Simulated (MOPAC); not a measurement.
**PM3 run of CH7Cl2GeNSi (SMILES C[N]([GeH3])[SiH](Cl)Cl)**

Aim: a structure relaxation of CH7Cl2GeNSi. 

The calculation is run with MOPAC 23.2.5.

3 further runs of the same task are left out: 2 that didn't finish, 1 set aside as unsound or not needed.

### 1 Starting point

The species is CH7Cl2GeNSi (13 atoms), meant as a singlet with charge 0. SMILES: `C[N]([GeH3])[SiH](Cl)Cl`. The shape comes from a force field and isn't a relaxed structure. This is one conformer, not always the lowest. The run starts from this shape.

Bond lengths: C1–N2 1.482 Å, N2–Ge3 1.827 Å, N2–Si4 1.822 Å, Si4–Cl5 2.123 Å, Si4–Cl6 2.056 Å, C1–H7 1.114 Å, C1–H8 1.142 Å, C1–H9 1.055 Å, Ge3–H10 1.517 Å, Ge3–H11 1.536 Å, Ge3–H12 1.586 Å, Si4–H13 1.458 Å. Some angles: C1–N2–Ge3 109.5°, C1–N2–Si4 108.5°, Ge3–N2–Si4 108.2°, N2–Si4–Cl5 110.9°, N2–Si4–Cl6 111.0°, Cl5–Si4–Cl6 109.9°, N2–C1–H7 111.4°, N2–C1–H8 108.9°, N2–C1–H9 112.2°, N2–Ge3–H10 110.4°.

### 2 A geometry optimisation at PM3

The input, run.py:

```python
from ase.calculators.mopac import MOPAC
from ase.optimize import BFGS
from ase import Atoms

atoms = Atoms(
    ['C', 'N', 'Ge', 'Si', 'Cl', 'Cl', 'H', 'H', 'H', 'H', 'H', 'H', 'H'],
    positions=[
        [-0.333000, 0.659100, -1.321800],
        [0.570200, -0.015400, -0.359500],
        [-0.078100, -1.680400, 0.023600],
        [0.599100, 0.953700, 1.183200],
        [-1.367700, 1.253900, 1.925000],
        [1.525000, 2.767500, 0.898000],
        [0.013800, 1.693600, -1.548200],
        [-0.313900, 0.086900, -2.309700],
        [-1.334900, 0.666600, -0.991000],
        [-1.517800, -1.592400, 0.492800],
        [0.808500, -2.384000, 1.062400],
        [-0.027600, -2.579600, -1.282000],
        [1.341700, 0.209100, 2.192500],
    ],
)
mopac = MOPAC(label="job", method="PM3", task="1SCF GRADIENTS AUX(PRECISION=9) THREADS=1")
atoms.calc = mopac
opt = BFGS(atoms, trajectory="opt.traj")
done = opt.run(fmax=0.05, steps=80)
print("converged:", done)
epot = atoms.get_potential_energy()
print("energy / eV: %.6f" % epot)
print("dipole (e A):", atoms.get_dipole_moment().round(4))
homo, lumo = mopac.get_homo_lumo_levels()
print(f"HOMO {homo:.3f} eV, LUMO {lumo:.3f} eV, gap {lumo - homo:.3f} eV")
print("final positions (A):")
for atom in atoms:
    print(f"{atom.symbol:2s} {atom.x:11.6f} {atom.y:11.6f} {atom.z:11.6f}")
```

Launch:

```console
export ASE_MOPAC_COMMAND="mopac PREFIX.mop > /dev/null 2>&1"
python run.py
```

What it wrote:

```text
Step          Energy          fmax
BFGS:    0        -3.303823        2.860376
BFGS:    1        -3.503875        0.585522
BFGS:    2        -3.527540        0.420823
BFGS:    3        -3.554002        0.385919
BFGS:    4        -3.566106        0.338568
BFGS:    5        -3.579671        0.302792
BFGS:    6        -3.588978        0.253113
BFGS:    7        -3.596199        0.247379
BFGS:    8        -3.601743        0.242990
BFGS:    9        -3.607451        0.211125
BFGS:   10        -3.612150        0.243745
BFGS:   11        -3.615376        0.194442
BFGS:   12        -3.618162        0.159339
BFGS:   13        -3.621796        0.218688
BFGS:   14        -3.626477        0.200825
BFGS:   15        -3.631829        0.231702
BFGS:   16        -3.637517        0.252937
BFGS:   17        -3.643697        0.305675
BFGS:   18        -3.649935        0.325247
BFGS:   19        -3.654701        0.202222
BFGS:   20        -3.657512        0.127929
BFGS:   21        -3.659622        0.157620
BFGS:   22        -3.661889        0.156874
BFGS:   23        -3.663970        0.131087
BFGS:   24        -3.665558        0.100069
BFGS:   25        -3.666758        0.087290
BFGS:   26        -3.667888        0.124006
BFGS:   27        -3.669135        0.139211
BFGS:   28        -3.670319        0.100640
BFGS:   29        -3.671184        0.067746
BFGS:   30        -3.671798        0.063280
BFGS:   31        -3.672317        0.073795
BFGS:   32        -3.672740        0.056986
BFGS:   33        -3.673033        0.044116
converged: True
energy / eV: -3.673033
dipole (e A): [ 0.1087 -0.6491 -0.2411]
HOMO -9.330 eV, LUMO -0.870 eV, gap 8.459 eV
final positions (A):
C    -0.356812    0.663636   -1.353048
N     0.279414    0.054290   -0.200450
Ge   -0.118741   -1.752673   -0.017144
Si    0.580791    0.962626    1.257027
Cl   -1.217428    1.542814    2.169309
Cl    1.526449    2.743645    0.744956
H     0.087265    1.654722   -1.535483
H    -0.177825    0.035093   -2.237712
H    -1.444426    0.796895   -1.235461
H    -1.540000   -2.010933    0.433079
H     0.798208   -2.372464    1.015073
H     0.073248   -2.482110   -1.326957
H     1.395158    0.203059    2.252110
```

The calculator wrote job.mop:

```
PM3 1SCF GRADIENTS AUX(PRECISION=9) THREADS=1 DISP RELSCF=0.0001 
Title: ASE calculation

 C  -0.35681228313524044 1 0.6636359289893129 1 -1.3530480641359384 1
 N  0.27941378755865737 1 0.05428964634977345 1 -0.2004500597265858 1
 Ge -0.11874147926312452 1 -1.7526731897833572 1 -0.01714381577537088 1
 Si 0.5807910638456097 1 0.9626264714545272 1 1.2570273225953799 1
 Cl -1.2174283371112848 1 1.5428142903789792 1 2.1693089393336815 1
 Cl 1.5264485655680982 1 2.7436448309690453 1 0.7449564908965793 1
 H  0.08726537543762584 1 1.654721813399676 1 -1.5354829088377044 1
 H  -0.17782491141306386 1 0.03509290434312276 1 -2.2377119475498266 1
 H  -1.444425724511856 1 0.7968949152786176 1 -1.2354612253929054 1
 H  -1.5399997281867501 1 -2.0109334957236715 1 0.43307930848674875 1
 H  0.7982081223502889 1 -2.372463792726612 1 1.0150732048887898 1
 H  0.07324759174668488 1 -2.482109679319294 1 -1.3269574418889913 1
 H  1.395157936521336 1 0.2030593678385142 1 2.2521102349732662 1
```

Run time: 2.4 s. Hardware: 1 thread of Arm Neoverse N1, shared host.

Step by step:

```tsv
step	energy from the first frame kept (eV)	largest force (eV/Å)
0	0.0000	2.8604
2	-0.2237	0.4208
4	-0.2623	0.3386
6	-0.2852	0.2531
8	-0.2979	0.2430
10	-0.3083	0.2437
12	-0.3143	0.1593
14	-0.3227	0.2008
16	-0.3337	0.2529
18	-0.3461	0.3252
20	-0.3537	0.1279
22	-0.3581	0.1569
24	-0.3617	0.1001
26	-0.3641	0.1240
28	-0.3665	0.1006
30	-0.3680	0.0633
32	-0.3689	0.0570
33	-0.3692	0.0441
```

After the run. Bond lengths: C1–N2 1.451 Å, N2–Ge3 1.859 Å, N2–Si4 1.744 Å, Si4–Cl5 2.098 Å, Si4–Cl6 2.081 Å, C1–H7 1.101 Å, C1–H8 1.100 Å, C1–H9 1.102 Å, Ge3–H10 1.513 Å, Ge3–H11 1.513 Å, Ge3–H12 1.511 Å, Si4–H13 1.493 Å. Some angles: C1–N2–Ge3 113.1°, C1–N2–Si4 121.4°, Ge3–N2–Si4 117.4°, N2–Si4–Cl5 111.1°, N2–Si4–Cl6 108.6°, Cl5–Si4–Cl6 105.1°, N2–C1–H7 109.4°, N2–C1–H8 109.1°, N2–C1–H9 113.5°, N2–Ge3–H10 113.4°.

### 3 Summary of results

Level: PM3.

| quantity | value |
| --- | --- |
| total energy at the end | -43.56431 Eh |
| dipole moment | 3.37 D |
| HOMO energy | -9.33 eV |
| LUMO energy | -0.87 eV |
| HOMO–LUMO gap | 8.46 eV |
| heat of formation | -84.7 kcal/mol |

What this shows: At the final geometry: Bond lengths: C1–N2 1.451 Å, N2–Ge3 1.859 Å, N2–Si4 1.744 Å, Si4–Cl5 2.098 Å, Si4–Cl6 2.081 Å, C1–H7 1.101 Å, C1–H8 1.100 Å, C1–H9 1.102 Å, Ge3–H10 1.513 Å, Ge3–H11 1.513 Å, Ge3–H12 1.511 Å, Si4–H13 1.493 Å. Some angles: C1–N2–Ge3 113.1°, C1–N2–Si4 121.4°, Ge3–N2–Si4 117.4°, N2–Si4–Cl5 111.1°, N2–Si4–Cl6 108.6°, Cl5–Si4–Cl6 105.1°, N2–C1–H7 109.4°, N2–C1–H8 109.1°, N2–C1–H9 113.5°, N2–Ge3–H10 113.4°. The optimisation took 33 steps and changed the energy by -0.369 eV.
